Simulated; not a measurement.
# 6 CH3CN in a periodic box: molecular dynamics, part 2 of 3

Aim: see how the packed molecules move, order and perhaps react. The start is relaxed first. Runs: 80 steps of 0.5 fs under a Langevin thermostat at 350 K; 100 steps of 0.5 fs at constant energy, with velocities drawn for 350 K. The molecules were packed at random to 0.603 g/cm³.

DFT r2SCAN+D3(BJ), plane waves, PAW, scalar-relativistic, no spin polarisation.

## 6. The trajectory

One step in 6; energies are changes from step 0; msd is the mean square displacement from the start, the centre of mass held:

| time (fs) | T (K) | potential energy change (meV/atom) | msd H (Å²) | msd C (Å²) | msd N (Å²) |
| --- | --- | --- | --- | --- | --- |
| 0.0 | 340 | 0.0 | 0.000 | 0.000 | 0.000 |
| 3.0 | 210 | 14.0 | 0.005 | 0.001 | 0.000 |
| 6.0 | 182 | 19.3 | 0.013 | 0.002 | 0.001 |
| 9.0 | 186 | 22.5 | 0.019 | 0.004 | 0.002 |
| 12.0 | 247 | 18.3 | 0.020 | 0.006 | 0.004 |
| 15.0 | 289 | 17.3 | 0.026 | 0.009 | 0.007 |
| 18.0 | 244 | 19.8 | 0.038 | 0.012 | 0.010 |
| 21.0 | 234 | 22.1 | 0.048 | 0.015 | 0.013 |
| 24.0 | 234 | 24.3 | 0.057 | 0.019 | 0.017 |
| 27.0 | 231 | 26.8 | 0.076 | 0.021 | 0.019 |
| 30.0 | 270 | 24.5 | 0.095 | 0.024 | 0.021 |
| 33.0 | 336 | 19.4 | 0.110 | 0.027 | 0.024 |
| 36.0 | 302 | 19.1 | 0.124 | 0.031 | 0.027 |
| 39.0 | 226 | 25.8 | 0.138 | 0.034 | 0.029 |
| 40.0 | 220 | 26.6 | 0.142 | 0.035 | 0.030 |

time (fs), T (K) and a bar:
```
      0.0        340 ##############################
      1.5        296 ######################
      3.5        192 ####
      5.0        190 ####
      7.0        167 
      8.5        183 ###
     10.5        245 #############
     12.0        247 ##############
     14.0        260 ################
     15.5        299 #######################
     17.5        271 ##################
     19.0        223 ##########
     21.0        234 ############
     22.5        263 #################
     24.5        228 ###########
     26.0        205 #######
     28.0        239 ############
     29.5        261 ################
     31.5        311 #########################
     33.0        336 #############################
     35.0        310 #########################
     36.5        293 ######################
     38.5        234 ############
     40.0        220 #########
```

Pair distribution over the second half of the run:

```
r (Å)  g H–H  g C–H  g C–C
 0.68   0.00   0.00   0.00
 0.84   0.00   0.00   0.00
 1.00   0.00  10.58   0.00
 1.16   0.00  13.13   0.00
 1.32   0.00   0.00   3.09
 1.48   0.00   0.00  11.57
 1.64   2.83   0.00   0.00
 1.80   9.01   0.00   0.00
 1.96   0.77   1.39   0.00
 2.12   0.00   4.90   0.00
 2.28   0.00   0.15   0.00
 2.44   0.03   0.00   0.00
 2.60   0.29   0.00   0.00
 2.76   0.29   0.29   0.00
 2.92   0.16   0.88   0.00
 3.08   0.11   0.64   0.00
 3.24   0.46   0.60   0.49
 3.40   0.50   0.69   1.07
 3.56   0.76   0.97   1.38
 3.72   0.70   1.08   2.12
 3.88   1.08   1.06   1.89
 4.04   1.11   0.85   1.17
 4.20   1.22   0.63   1.66
```

First peaks of g(r) (not always the tallest), and, where a minimum follows, the mean number of second-named atoms round a first-named one up to the next minimum:

```
pair  peak (Å)  height  minimum (Å)  neighbours
 H–H      1.80     9.0         2.04         2.0
 C–H      1.08    22.1         1.32         1.5
 C–C      1.48    11.6         1.64         1.0
```

## 7. Frames from the trajectory

Positions (Å) and forces (eV/Å):

```xyz
36
Lattice="8.788 0.000 0.000 0.000 8.788 0.000 0.000 0.000 8.788" Properties=species:S:1:pos:R:3:forces:R:3 pbc="T T T" time_fs=13.5 T=252 dE=0.6631
C     2.386    2.239    3.967    0.159    1.333    0.181
C     1.182    2.555    4.723    0.603   -0.030   -0.791
N     0.276    3.049    5.225   -0.651   -0.080    0.563
H     2.638    3.252    3.547    0.251   -0.890    0.333
H     3.174    1.883    4.653   -0.258    0.051   -0.553
H     2.209    1.606    3.102   -0.097   -0.336    0.293
C     0.630    7.597    4.600   -0.608   -2.422    0.437
C     1.011    7.972    5.926    0.156    0.977    1.846
N     1.363    8.270    6.998   -0.434   -0.421   -1.309
H     0.285    8.376    3.965    0.036    0.929   -0.448
H     1.518    7.083    4.230   -0.144    0.055   -0.649
H    -0.199    6.815    4.633    1.020    0.868    0.096
C     6.418    3.403    3.011    2.279    0.909   -1.279
C     6.295    3.612    1.571   -0.490    0.070    0.806
N     6.092    3.844    0.461    0.149   -0.003   -0.373
H     5.852    4.147    3.524   -0.315    0.611    0.418
H     6.104    2.442    3.261   -0.644   -1.667    0.436
H     7.511    3.455    3.263   -1.020    0.136    0.026
C     7.968    6.853    0.796   -1.217    0.696   -0.211
C     8.852    5.954    1.410    0.591   -0.960    0.744
N     9.494    5.196    1.995    0.410   -0.215    0.049
H     7.803    7.681    1.507    0.009   -0.070   -0.580
H     8.367    7.197   -0.155   -0.026    0.272    0.014
H     7.018    6.318    0.633    0.238    0.255   -0.032
C     3.725    6.513    0.298   -0.625   -2.228   -1.186
C     4.176    6.488    1.650    0.274    0.047    0.455
N     4.530    6.460    2.748    0.049   -0.009    0.088
H     3.875    7.464   -0.182   -0.188    0.407   -0.095
H     4.276    5.713   -0.310   -0.548    1.056    0.886
H     2.643    6.182    0.291    1.043    0.678   -0.114
C     0.305    2.477    8.538    1.077    0.582   -0.461
C     0.176    1.790    9.762   -0.135    0.567   -1.149
N     0.013    1.107   10.653   -0.231   -1.314    2.260
H     0.509    3.529    8.690   -0.167    0.214    0.051
H     1.169    2.055    8.029   -0.062   -0.081   -0.296
H    -0.577    2.345    7.949   -0.482    0.009   -0.456
36
Lattice="8.788 0.000 0.000 0.000 8.788 0.000 0.000 0.000 8.788" Properties=species:S:1:pos:R:3:forces:R:3 pbc="T T T" time_fs=26.5 T=218 dE=0.9859
C     2.357    2.194    3.931    1.403    0.070    0.852
C     1.161    2.446    4.689    2.684    0.319   -1.317
N     0.370    3.082    5.186   -2.911    1.074    1.798
H     2.754    3.131    3.459   -0.680   -0.803    0.392
H     3.156    1.759    4.574   -0.548    0.291   -0.320
H     2.090    1.465    3.223    0.097   -0.859   -1.358
C     0.707    7.583    4.629   -1.250   -0.960    0.008
C     1.034    8.063    5.943    0.968   -0.634    0.321
N     1.415    8.358    6.993   -0.330    0.193   -0.053
H     0.445    8.437    4.036   -0.757    0.350   -0.519
H     1.511    7.117    4.075    0.595   -0.198    0.403
H    -0.116    6.801    4.688    0.777    1.168   -0.159
C     6.472    3.299    2.944    0.255   -0.095    0.742
C     6.321    3.615    1.552    0.232   -0.659    2.118
N     6.107    3.855    0.463   -0.272    0.564   -2.226
H     5.868    3.974    3.519   -0.468    0.619    0.199
H     6.094    2.306    3.197    0.288   -0.104   -0.324
H     7.485    3.430    3.345   -0.099   -0.239   -0.443
C     7.883    6.942    0.825    0.038   -0.134   -0.668
C     8.850    5.990    1.405   -0.362   -0.282    1.075
N     9.461    5.199    2.013   -0.551    1.123   -1.101
H     7.807    7.890    1.369    0.172   -0.475    0.474
H     8.231    7.299   -0.168   -0.280   -0.635    0.324
H     6.873    6.455    0.776    1.002    0.352   -0.102
C     3.788    6.534    0.281   -0.614    0.703    0.435
C     4.192    6.520    1.701   -0.177   -0.178   -1.069
N     4.511    6.389    2.801    0.035    0.153    0.120
H     3.753    7.551   -0.156    0.462   -0.390    0.399
H     4.453    5.884   -0.304   -0.412    0.071    0.196
H     2.716    6.255    0.243    0.663   -0.420   -0.073
C     0.296    2.492    8.522    0.186    0.059    1.825
C     0.131    1.761    9.808    0.486    1.461   -2.823
N     0.030    1.088   10.720   -0.212   -0.929    1.682
H     0.158    3.563    8.680    0.544   -0.109    0.131
H     1.239    2.205    8.061   -0.080    0.188    0.017
H    -0.521    2.245    7.906   -0.883   -0.657   -0.958
36
Lattice="8.788 0.000 0.000 0.000 8.788 0.000 0.000 0.000 8.788" Properties=species:S:1:pos:R:3:forces:R:3 pbc="T T T" time_fs=40.0 T=220 dE=0.9579
C     2.375    2.030    3.896   -1.096    1.794    0.404
C     1.141    2.560    4.574    2.097   -1.628   -0.829
N     0.303    3.043    5.186   -0.875    0.400    0.437
H     2.676    2.931    3.359    0.699    0.025    0.069
H     3.122    1.695    4.609   -0.049    0.151    0.127
H     2.239    1.316    3.112   -0.656   -0.664   -0.066
C     0.740    7.668    4.618    1.548   -0.180   -0.308
C     1.117    8.079    5.944    0.088    1.477    1.762
N     1.460    8.484    6.987   -0.481   -0.806   -1.451
H     0.351    8.463    3.961    0.557   -0.050    0.371
H     1.704    7.202    4.262   -1.152    0.364   -0.430
H    -0.013    6.920    4.666   -0.542   -0.890    0.061
C     6.523    3.302    2.951   -2.728   -1.866   -1.986
C     6.351    3.628    1.520   -0.125   -0.015    1.552
N     6.089    3.920    0.441    0.036    0.129   -0.739
H     5.859    3.965    3.526    0.308   -0.481    0.021
H     6.294    2.172    3.004   -0.135    1.744    0.342
H     7.511    3.339    3.204    2.538    0.601    0.880
C     7.899    7.013    0.849   -0.314   -0.109   -0.875
C     8.748    6.046    1.450   -0.734    0.648   -0.925
N     9.411    5.264    1.939    1.409   -1.529    1.025
H     8.010    7.905    1.436   -0.272    0.689   -0.057
H     8.135    7.177   -0.215    0.275    0.115    0.506
H     6.886    6.631    0.858   -0.332    0.039    0.279
C     3.898    6.537    0.335    0.540    1.599   -1.692
C     4.228    6.513    1.710    0.127   -0.544    0.234
N     4.515    6.349    2.810    0.175    0.195    0.781
H     4.004    7.589   -0.097   -0.482   -1.364    0.555
H     4.569    5.898   -0.237    0.306   -0.084    0.172
H     2.923    6.122    0.167   -0.751    0.167   -0.015
C     0.278    2.453    8.586    0.690    0.012   -1.134
C     0.153    1.703    9.803    0.348    1.282   -1.720
N     0.038    1.136   10.783   -0.254   -1.066    1.650
H     0.101    3.511    8.716   -0.138    0.192    0.388
H     1.262    2.352    8.089   -0.347   -0.199    0.610
H    -0.424    2.107    7.836   -0.279   -0.150    0.000
```

Reading of run 1. Against a set 350 K the second half averages 262 K with a spread of 39 K (in equilibrium 36 atoms would scatter by about 48 K, over a far longer run); 23 meV/atom has gone into potential energy, and a thermostat that acts over some 50 fs has not made it up in 40 fs. Over the second half H atoms stand 0.3 Å (root mean square) from where they began, and the farthest move is 0.7 Å.

## 8. Run 2

100 steps of 0.5 fs at constant energy, with velocities drawn for 350 K, starting from the last frame of an earlier run, with new velocities.

input.yaml reads:

```yaml
accuracy: low
crystal:
  lattice:
    - [8.78762, 0.0, 0.0]
    - [0.0, 8.78762, 0.0]
    - [0.0, 0.0, 8.78762]
  atoms:
    - { symbol: C, position: [0.27029735, 0.23098674, 0.44332272] }
    - { symbol: C, position: [0.12987478, 0.29136575, 0.52047809] }
    - { symbol: "N", position: [0.03452027, 0.34634316, 0.59011901] }
    - { symbol: H, position: [0.30454255, 0.33351259, 0.38220318] }
    - { symbol: H, position: [0.3552134, 0.19292271, 0.52450295] }
    - { symbol: H, position: [0.25478916, 0.14973183, 0.35417029] }
    - { symbol: C, position: [0.08425726, 0.87254485, 0.52553786] }
    - { symbol: C, position: [0.12709698, 0.9194019, 0.67643373] }
    - { symbol: "N", position: [0.16613531, 0.96543742, 0.79512393] }
    - { symbol: H, position: [0.03994732, 0.96306041, 0.45079144] }
    - { symbol: H, position: [0.19392305, 0.81961338, 0.4849825] }
    - { symbol: H, position: [-0.00145915, 0.78743659, 0.53094832] }
    - { symbol: C, position: [0.74224923, 0.37579476, 0.33585232] }
    - { symbol: C, position: [0.72271961, 0.41291365, 0.17298098] }
    - { symbol: "N", position: [0.69292256, 0.44606739, 0.05014921] }
    - { symbol: H, position: [0.66678774, 0.45123074, 0.40120293] }
    - { symbol: H, position: [0.71628599, 0.24722073, 0.34182865] }
    - { symbol: H, position: [0.8547684, 0.37991714, 0.36466317] }
    - { symbol: C, position: [0.89883359, 0.79802535, 0.09662336] }
    - { symbol: C, position: [0.99544202, 0.6880574, 0.16495576] }
    - { symbol: "N", position: [1.07094312, 0.59905984, 0.22066538] }
    - { symbol: H, position: [0.91147645, 0.89956618, 0.16341428] }
    - { symbol: H, position: [0.92571006, 0.81668924, -0.02451073] }
    - { symbol: H, position: [0.78356297, 0.7545724, 0.09759461] }
    - { symbol: C, position: [0.44354648, 0.74383264, 0.03815428] }
    - { symbol: C, position: [0.4810834, 0.74119344, 0.19462642] }
    - { symbol: "N", position: [0.51379996, 0.72252491, 0.31974496] }
    - { symbol: H, position: [0.45561568, 0.8635841, -0.0110664] }
    - { symbol: H, position: [0.51990853, 0.67114574, -0.02694865] }
    - { symbol: H, position: [0.33265377, 0.69667753, 0.01905178] }
    - { symbol: C, position: [0.03157562, 0.2791648, 0.97709621] }
    - { symbol: C, position: [0.01737207, 0.1937965, 1.11553804] }
    - { symbol: "N", position: [0.00435194, 0.12923769, 1.22701164] }
    - { symbol: H, position: [0.01150094, 0.3994908, 0.99180247] }
    - { symbol: H, position: [0.14364398, 0.26769838, 0.92051575] }
    - { symbol: H, position: [-0.04822952, 0.23976121, 0.89166103] }
basis:
  ecutwfc: 500.0
kpoints:
  mp_grid: { grid: [1, 1, 1] }
hamiltonian:
  xc: r2scan
  dispersion: d3bj
scf:
  occupations: { method: fermi_dirac, width: 0.02 }
  lower_state_search: "off"
md:
  timestep: 0.5
  n_steps: 100
  ensemble: nve
  temperature: 350.0
  initial_velocities: maxwell_boltzmann
  seed: 360687
```

Started as:

```console
$ dft run input.yaml --threads 2 --pin off --max-ram 5120MiB --backend cpu --events-out ev --progress --plain --runs-dir out
```

The log of the run (excerpt; [...] marks lines left out):

```text
Warning: md: disabling space-group detection — thermal motion breaks the input geometry's symmetry, so no spatial operation reduces the k-mesh or symmetrises the density; time reversal is kept, so that k and −k are solved as one point where they differ and the mesh holds both, and exact [...]
Warning: the engine holds no damping parameters fitted to this dispersion correction and functional, so the run takes those fitted to r2scan beside the three-body term, which d3bj leaves out (hamiltonian.dispersion, under Limitations)
settings of this run that can trade accuracy for cost: accuracy: low. Do not mix this run's numbers with those of runs without the same settings; the input reference describes each key
[...]
Warning: RAYON_NUM_THREADS=2 ignored (pool sized by the plan → 2); use --threads N
[...]
Crystal: 36 atoms, lattice volume = 678.600 Å³
Basis set: ecut = 500 eV, 17077 PW (Γ), exchange–correlation on 216×216×216 points (27 copies of the dense FFT grid, shifted against one another)
Bands: 84, of which v1, the nominal top of the filled ones, is band 48 counted from 1 (47 counted from 0)
Symmetry: 1 space group operations
k-points: 1
[...]
SCF iter   1: F=-5614.740855 eV  HF=-5615.343874 eV  |F-HF|=6.03e-1  |Δ(HF+E_count)|=         —  Δρ=6.39e-3  dr2=3.23e-1  dr2_τ=3.98e0  ethr=1.77e-3  ⟨swp⟩=6.0  Hψ=383  notcnv=0  defer=15
[...]
md step     0: t =     0.00 fs  T =   350.0 K  F+E_penalty+E_count = -5614.91394998 eV  E_kin = 1.583435 eV  conserved = -5613.33051499 eV  (10 SCF iters)
[...]
md step     1: t =     0.50 fs  T =   358.6 K  F+E_penalty+E_count = -5614.95459903 eV  E_kin = 1.622557 eV  conserved = -5613.33204194 eV  (8 SCF iters)
[...]
```

(Continued in part 3 of 3.)

Wall times with 36 atoms in the input: r2SCAN-D3(BJ) relaxation, 3.5 min; r2SCAN-D3(BJ) dynamics run (2 runs), 17 min each. They ran on 2 threads of Arm Neoverse V2. This isn't a like-for-like benchmark. The hosts were shared, so the times are rough. The program was a development build.
